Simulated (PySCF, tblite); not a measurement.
# C₆H₁₃As: infrared bands, NMR shifts and electronic excitations in gas and solvents, part 2 of 2

tblite 0.8.0 and PySCF 2.14.0. Atoms count from 0.

## 7. NMR shieldings: WP04/pcSseg-1

Job settings and geometry (Å):

```
{"job": {"kind": "nmr", "xc": "WP04", "basis": "pcSseg-1", "pop": false}, "charge": 0, "multiplicity": 1}
C     -2.214182     0.212281    -0.759703
C     -1.017693    -0.730578    -0.679550
C     -0.506068    -0.897178     0.756033
C      0.162096     0.401687     1.198504
As     1.154277     1.094287    -0.380096
C      2.784237     0.016672    -0.131407
C      0.160153    -0.215571    -1.515596
H     -3.029689    -0.117851    -0.097563
H     -1.944241     1.241012    -0.469896
H     -2.609893     0.259256    -1.785890
H     -1.335406    -1.716334    -1.063544
H      0.233118    -1.716535     0.776193
H     -1.320722    -1.194558     1.438686
H      0.850471     0.267193     2.045753
H     -0.577870     1.159401     1.498345
H      2.552699    -1.021440     0.150111
H      3.361520     0.013515    -1.067859
H      3.406828     0.474092     0.651523
H     -0.170574     0.255521    -2.453262
H      0.851941    -1.030647    -1.776515
```

Method: GIAO WP04/pcSseg-1 NMR shielding, non-relativistic, gas phase.

The log of the run:

```text
coarse grid: 70552 points
cycle   1  E = -2489.9264806327  dE = -4.270e-01  |g| = 8.376e-01  |ddm| = 4.041e+00
cycle   2  E = -2489.7423642725  dE =  1.841e-01  |g| = 1.131e+00  |ddm| = 1.624e+00
cycle   3  E = -2490.0859736730  dE = -3.436e-01  |g| = 1.463e-01  |ddm| = 1.110e+00
cycle   4  E = -2490.0902877871  dE = -4.314e-03  |g| = 7.192e-02  |ddm| = 2.266e-01
cycle   5  E = -2490.0913954476  dE = -1.108e-03  |g| = 1.308e-02  |ddm| = 6.706e-02
cycle   6  E = -2490.0914369667  dE = -4.152e-05  |g| = 5.408e-03  |ddm| = 1.755e-02
cycle   7  E = -2490.0914434213  dE = -6.455e-06  |g| = 9.070e-04  |ddm| = 5.584e-03
final grid: 150160 points
cycle   8  E = -2490.0914276980  dE = -2.925e-07  |g| = 1.217e-03  |ddm| = 4.810e-03
cycle   9  E = -2490.0914272388  dE =  4.591e-07  |g| = 1.827e-03  |ddm| = 2.743e-03
cycle  10  E = -2490.0914280464  dE = -8.076e-07  |g| = 1.353e-04  |ddm| = 1.682e-03
cycle  11  E = -2490.0914280510  dE = -4.627e-09  |g| = 3.216e-05  |ddm| = 1.504e-04
cycle  12  E = -2490.0914280512  dE = -2.447e-10  |g| = 8.469e-06  |ddm| = 3.947e-05
converged SCF energy = -2490.0914280512

GIAO shielding tensors (ppm)
atom      isotropic    diamagn.    paramagn.     s11        s22        s33       span
  0 C      149.787     248.370     -98.583    127.840    148.492    173.030     45.189
  1 C      130.005     249.518    -119.513    104.298    138.763    146.954     42.656
  2 C      134.065     250.476    -116.411    105.773    139.424    156.999     51.227
  3 C      143.206     252.245    -109.039    119.901    144.045    165.672     45.771
  4 As    1234.339    2880.918   -1646.578   1067.970   1262.847   1372.201    304.232
  5 C      157.316     250.552     -93.236    140.891    156.150    174.907     34.016
  6 C      132.660     252.735    -120.075    107.858    135.267    154.856     46.998
  7 H       30.921      29.603       1.318     26.343     28.210     38.211     11.868
  8 H       30.897      32.242      -1.345     26.243     31.134     35.312      9.069
  9 H       30.725      29.018       1.706     26.423     28.179     37.572     11.149
 10 H       29.402      31.536      -2.134     25.559     26.652     35.994     10.436
 11 H       30.022      33.534      -3.512     25.825     28.058     36.183     10.359
 12 H       29.899      31.519      -1.619     25.178     27.569     36.951     11.773
 13 H       30.389      32.132      -1.744     25.756     28.191     37.219     11.463
 14 H       30.170      32.510      -2.340     25.752     27.666     37.094     11.342
 15 H       30.702      32.974      -2.272     25.456     30.166     36.483     11.028
 16 H       30.892      29.145       1.746     26.229     27.791     38.656     12.427
 17 H       30.904      29.304       1.600     26.139     27.400     39.173     13.034
 18 H       30.093      32.105      -2.012     25.591     28.626     36.063     10.472
 19 H       30.471      33.391      -2.920     25.271     29.407     36.735     11.464
```

Run time: 69 s. Hardware: 1 thread of Arm Neoverse N1, shared host; peak memory 1 GiB.

In short: δ C1 42.4, C6 39.8, C2 38.4, C3 29.2, H10 2.16, H12 1.66 ppm.

## 8. Nuclear shieldings: PBE0/pcSseg-1 in chloroform

Same as in step 7 but for these lines:

```diff
@@ -1,2 +1,2 @@
-{"job": {"kind": "nmr", "xc": "WP04", "basis": "pcSseg-1", "pop": false}, "charge": 0, "multiplicity": 1}
+{"job": {"kind": "nmr", "xc": "PBE0", "basis": "pcSseg-1", "solvent": "chloroform", "pop": true}, "charge": 0, "multiplicity": 1}
 C     -2.214182     0.212281    -0.759703
```

Method: GIAO PBE0/pcSseg-1 NMR shielding, non-relativistic, IEF-PCM chloroform.

The log of the run:

```text
coarse grid: 70552 points
cycle   1  E = -2471.4520073867  dE = -3.287e-01  |g| = 8.063e-01  |ddm| = 3.992e+00
cycle   2  E = -2471.4216237438  dE =  3.038e-02  |g| = 7.613e-01  |ddm| = 9.715e-01
cycle   3  E = -2471.5165501249  dE = -9.493e-02  |g| = 1.353e-01  |ddm| = 6.630e-01
cycle   4  E = -2471.5208236998  dE = -4.274e-03  |g| = 3.493e-02  |ddm| = 1.518e-01
cycle   5  E = -2471.5210946750  dE = -2.710e-04  |g| = 7.714e-03  |ddm| = 3.275e-02
cycle   6  E = -2471.5211100380  dE = -1.536e-05  |g| = 1.709e-03  |ddm| = 8.571e-03
cycle   7  E = -2471.5211107019  dE = -6.639e-07  |g| = 5.460e-04  |ddm| = 1.892e-03
final grid: 150160 points
cycle   8  E = -2471.5211411496  dE = -1.428e-07  |g| = 6.656e-04  |ddm| = 2.779e-03
cycle   9  E = -2471.5211410827  dE =  6.684e-08  |g| = 8.435e-04  |ddm| = 1.235e-03
cycle  10  E = -2471.5211412624  dE = -1.797e-07  |g| = 5.711e-05  |ddm| = 6.816e-04
cycle  11  E = -2471.5211412632  dE = -8.049e-10  |g| = 1.309e-05  |ddm| = 6.203e-05
converged SCF energy = -2471.5211412632

GIAO shielding tensors (ppm)
atom      isotropic    diamagn.    paramagn.     s11        s22        s33       span
  0 C      163.190     247.501     -84.311    138.450    162.707    188.411     49.962
  1 C      144.899     246.473    -101.575    118.129    152.796    163.771     45.642
  2 C      148.425     247.578     -99.153    120.337    152.488    172.449     52.112
  3 C      158.405     248.192     -89.787    134.257    159.860    181.099     46.842
  4 As    1401.779    2874.797   -1473.019   1216.409   1428.527   1560.400    343.991
  5 C      171.910     248.902     -76.993    154.884    171.145    189.700     34.816
  6 C      145.826     248.784    -102.957    121.246    148.009    168.224     46.978
  7 H       30.662      29.204       1.458     25.562     27.662     38.762     13.201
  8 H       30.590      30.432       0.158     25.459     30.895     35.415      9.957
  9 H       30.393      28.933       1.459     25.634     27.648     37.896     12.262
 10 H       28.875      31.161      -2.286     24.613     25.748     36.264     11.652
 11 H       29.578      31.770      -2.192     24.871     27.372     36.492     11.621
 12 H       29.497      30.736      -1.239     24.261     26.933     37.297     13.036
 13 H       29.965      30.955      -0.990     24.685     27.547     37.664     12.978
 14 H       29.669      30.863      -1.194     24.706     26.711     37.589     12.882
 15 H       30.340      31.033      -0.694     24.418     29.873     36.728     12.310
 16 H       30.518      28.781       1.737     25.139     27.183     39.233     14.094
 17 H       30.546      28.854       1.692     25.022     26.737     39.878     14.856
 18 H       29.580      31.365      -1.785     24.653     27.879     36.208     11.555
 19 H       30.104      31.905      -1.802     24.272     28.829     37.210     12.938
```

It took 73 s on 1 thread of Arm Neoverse N1, shared host; peak memory 1.1 GiB.

Key values: δ C1 40.3, C6 39.3, C2 36.7, C3 26.8, H10 2.37, H12 1.75 ppm.

## 9. Excited states and response: PBE0/def2-SVPD in chloroform

Same as in step 8 but for these lines:

```diff
@@ -1,2 +1,2 @@
-{"job": {"kind": "nmr", "xc": "PBE0", "basis": "pcSseg-1", "solvent": "chloroform", "pop": true}, "charge": 0, "multiplicity": 1}
+{"job": {"kind": "uv", "xc": "PBE0", "basis": "def2-SVPD", "solvent": "chloroform", "nstates": 6, "ntriplets": 0}, "charge": 0, "multiplicity": 1}
 C     -2.214182     0.212281    -0.759703
```

With the program's defaults for keys left out, this is: TDDFT PBE0/def2-SVPD, vertical, IEF-PCM chloroform (non-equilibrium linear response), core orbitals frozen in the response.

The log of the run:

```text
coarse grid: 70552 points
cycle   1  E = -2471.3066051472  dE = -2.965e-01  |g| = 4.574e-01  |ddm| = 6.672e+00
cycle   2  E = -2471.2815741502  dE =  2.503e-02  |g| = 5.571e-01  |ddm| = 1.388e+00
cycle   3  E = -2471.3595948184  dE = -7.802e-02  |g| = 5.005e-02  |ddm| = 7.740e-01
cycle   4  E = -2471.3601377494  dE = -5.429e-04  |g| = 2.371e-02  |ddm| = 1.460e-01
cycle   5  E = -2471.3602782090  dE = -1.405e-04  |g| = 5.724e-03  |ddm| = 4.290e-02
cycle   6  E = -2471.3602871544  dE = -8.945e-06  |g| = 1.302e-03  |ddm| = 1.287e-02
final grid: 150160 points
cycle   7  E = -2471.3603086679  dE = -1.386e-07  |g| = 1.580e-03  |ddm| = 1.805e-02
cycle   8  E = -2471.3603082779  dE =  3.901e-07  |g| = 1.994e-03  |ddm| = 5.188e-03
cycle   9  E = -2471.3603093120  dE = -1.034e-06  |g| = 1.160e-04  |ddm| = 2.824e-03
cycle  10  E = -2471.3603093154  dE = -3.398e-09  |g| = 1.791e-05  |ddm| = 1.951e-04
cycle  11  E = -2471.3603093155  dE = -7.140e-11  |g| = 8.511e-06  |ddm| = 5.690e-05
converged SCF energy = -2471.3603093155

Static polarisability (au): isotropic 131.878, principal 122.727 126.626 146.281

Singlet excitations
state   eV       nm        f      main configurations
  1   6.0788    204.0   0.11370   H->L+1 0.84, H->L 0.11
  2   6.1717    200.9   0.10814   H->L+2 0.56, H->L 0.39
  3   6.2721    197.7   0.06911   H->L 0.47, H->L+2 0.40, H->L+1 0.11
  4   6.7484    183.7   0.17077   H->L+3 0.90
  5   7.2153    171.8   0.07907   H->L+5 0.69, H->L+6 0.19
  6   7.3284    169.2   0.02448   H->L+4 0.88
```

Wall time 1.9 min (1 thread of Arm Neoverse N1, shared host); peak memory 1.2 GiB.

This run: HOMO -6.42 eV, LUMO 0.79 eV; lowest singlet 6.08 eV.

## 10. Side by side: NMR shifts

Shifts (ppm) of some atoms, chosen among heavy atoms and hydrogens apart, with basis size and wall time:

| run | C1 | C2 | C3 | C5 | H10 | H18 | As4 | functions | time |
| --- | --- | --- | --- | --- | --- | --- | --- | --- | --- |
| PBE0/pcSseg-1 | 39.5 | 36.3 | 26.2 | 13.1 | 2.35 | 1.63 | 514 | 208 | 70 s |
| WP04/pcSseg-1 | 42.4 | 38.4 | 29.2 | 15.1 | 2.16 | 1.47 | 520 | 208 | 69 s |
| PBE0/pcSseg-1 in chloroform | 40.3 | 36.7 | 26.8 | 13.3 | 2.37 | 1.67 | 512 | 208 | 73 s |

## 11. Comparing the runs: electronic excitations

Excitations and ground-state properties, with basis size and wall time:

| run | lowest singlet (eV) | brightest (eV) | f | gap (eV) | α (Å³) | μ (D) | functions | time |
| --- | --- | --- | --- | --- | --- | --- | --- | --- |
| PBE0/def2-SVPD | 6.06 | 6.22 | 0.094 | 7.04 | 15.07 | 1.32 | 262 | 4.1 min |
| PBE0/def2-SVPD in chloroform | 6.08 | 6.75 | 0.171 | 7.21 | 19.54 | 1.77 | 262 | 1.9 min |

## 12. What came out

The summary covers parts 1 to 2.

| quantity | value |
| --- | --- |
| strongest single infrared mode (GFN2-xTB) | 2947 cm⁻¹, 134 km/mol |
| zero-point energy (GFN2-xTB) | 109.0 kcal/mol |
| point group | C1 |
| rotational constants (main isotopes) | 3.17, 1.35, 1.26 GHz |
| 13C shifts against TMS (PBE0/pcSseg-1) | 39.5, 38.7, 36.3, 26.2, 21.7, 13.1 ppm |
| 1H shifts against TMS (PBE0/pcSseg-1, means over atoms taken as alike) | 2.35, 1.74, 1.63, 1.61, 1.53, 1.22, 1.06, 0.73, 0.71 ppm |
| 75As shifts against AsH3 (PBE0/pcSseg-1) | 514 ppm |
| lowest singlet (PBE0/def2-SVPD) | 6.06 eV (204 nm), f = 0.017 |
| brightest single state of those computed | state 3, 6.22 eV, f = 0.094 |
| lowest triplet | 5.07 eV |
| vertical ionisation energy (ΔSCF) | 8.29 eV |
| range of the shift of As4 | 512 to 520 ppm |
| range of the lowest singlet | 6.06 to 6.08 eV |

Relaxing lowered the energy by 0.773 eV in 73 steps; the close pair that moved most is C0–C1, from 1.488 to 1.525 Å (GFN2-xTB). No mode is imaginary among the 54: a minimum at this level. The strongest single mode, at 2947 cm⁻¹, is spread over several atoms, H11, H12, H14, H13 among them. Unscaled tight-binding wavenumbers are off by several per cent, some by more. Its intensities can rank the bands wrongly. The optimisation took 4 steps and gained 0.158 eV; among the close pairs (by a distance rule), C6–H19 changed most, from 1.063 to 1.100 Å (PBE0/def2-SVP). At PBE0/pcSseg-1: The largest span, 341 ppm, is at As4, where the paramagnetic term is -1477 ppm. The first singlet state (HOMO→LUMO 0.69, HOMO→LUMO+1 0.28) lies at 6.06 eV and is weak; of the 10 states computed, the strongest absorption comes from state 3 at 6.22 eV. The lowest triplet lies 0.99 eV below the lowest singlet (triplets in Tamm-Dancoff, singlets in full TDDFT). ΔSCF puts the ionisation energy at 8.29 eV, 1.88 eV above −ε(HOMO). Across the 3 runs the shift of As4 moves most, between 512 (PBE0/pcSseg-1 in chloroform) and 520 ppm (WP04/pcSseg-1). The lowest singlet runs from 6.06 eV (PBE0/def2-SVPD) to 6.08 eV (PBE0/def2-SVPD in chloroform), while the orbital gap spans 7.04 to 7.21 eV. The lowest state need not be the same one in every run. The runs solved for a few states only, so the brightest column depends on that window. Spin-orbit coupling is left out, which matters for shieldings and couplings at and beside the heavy atoms.
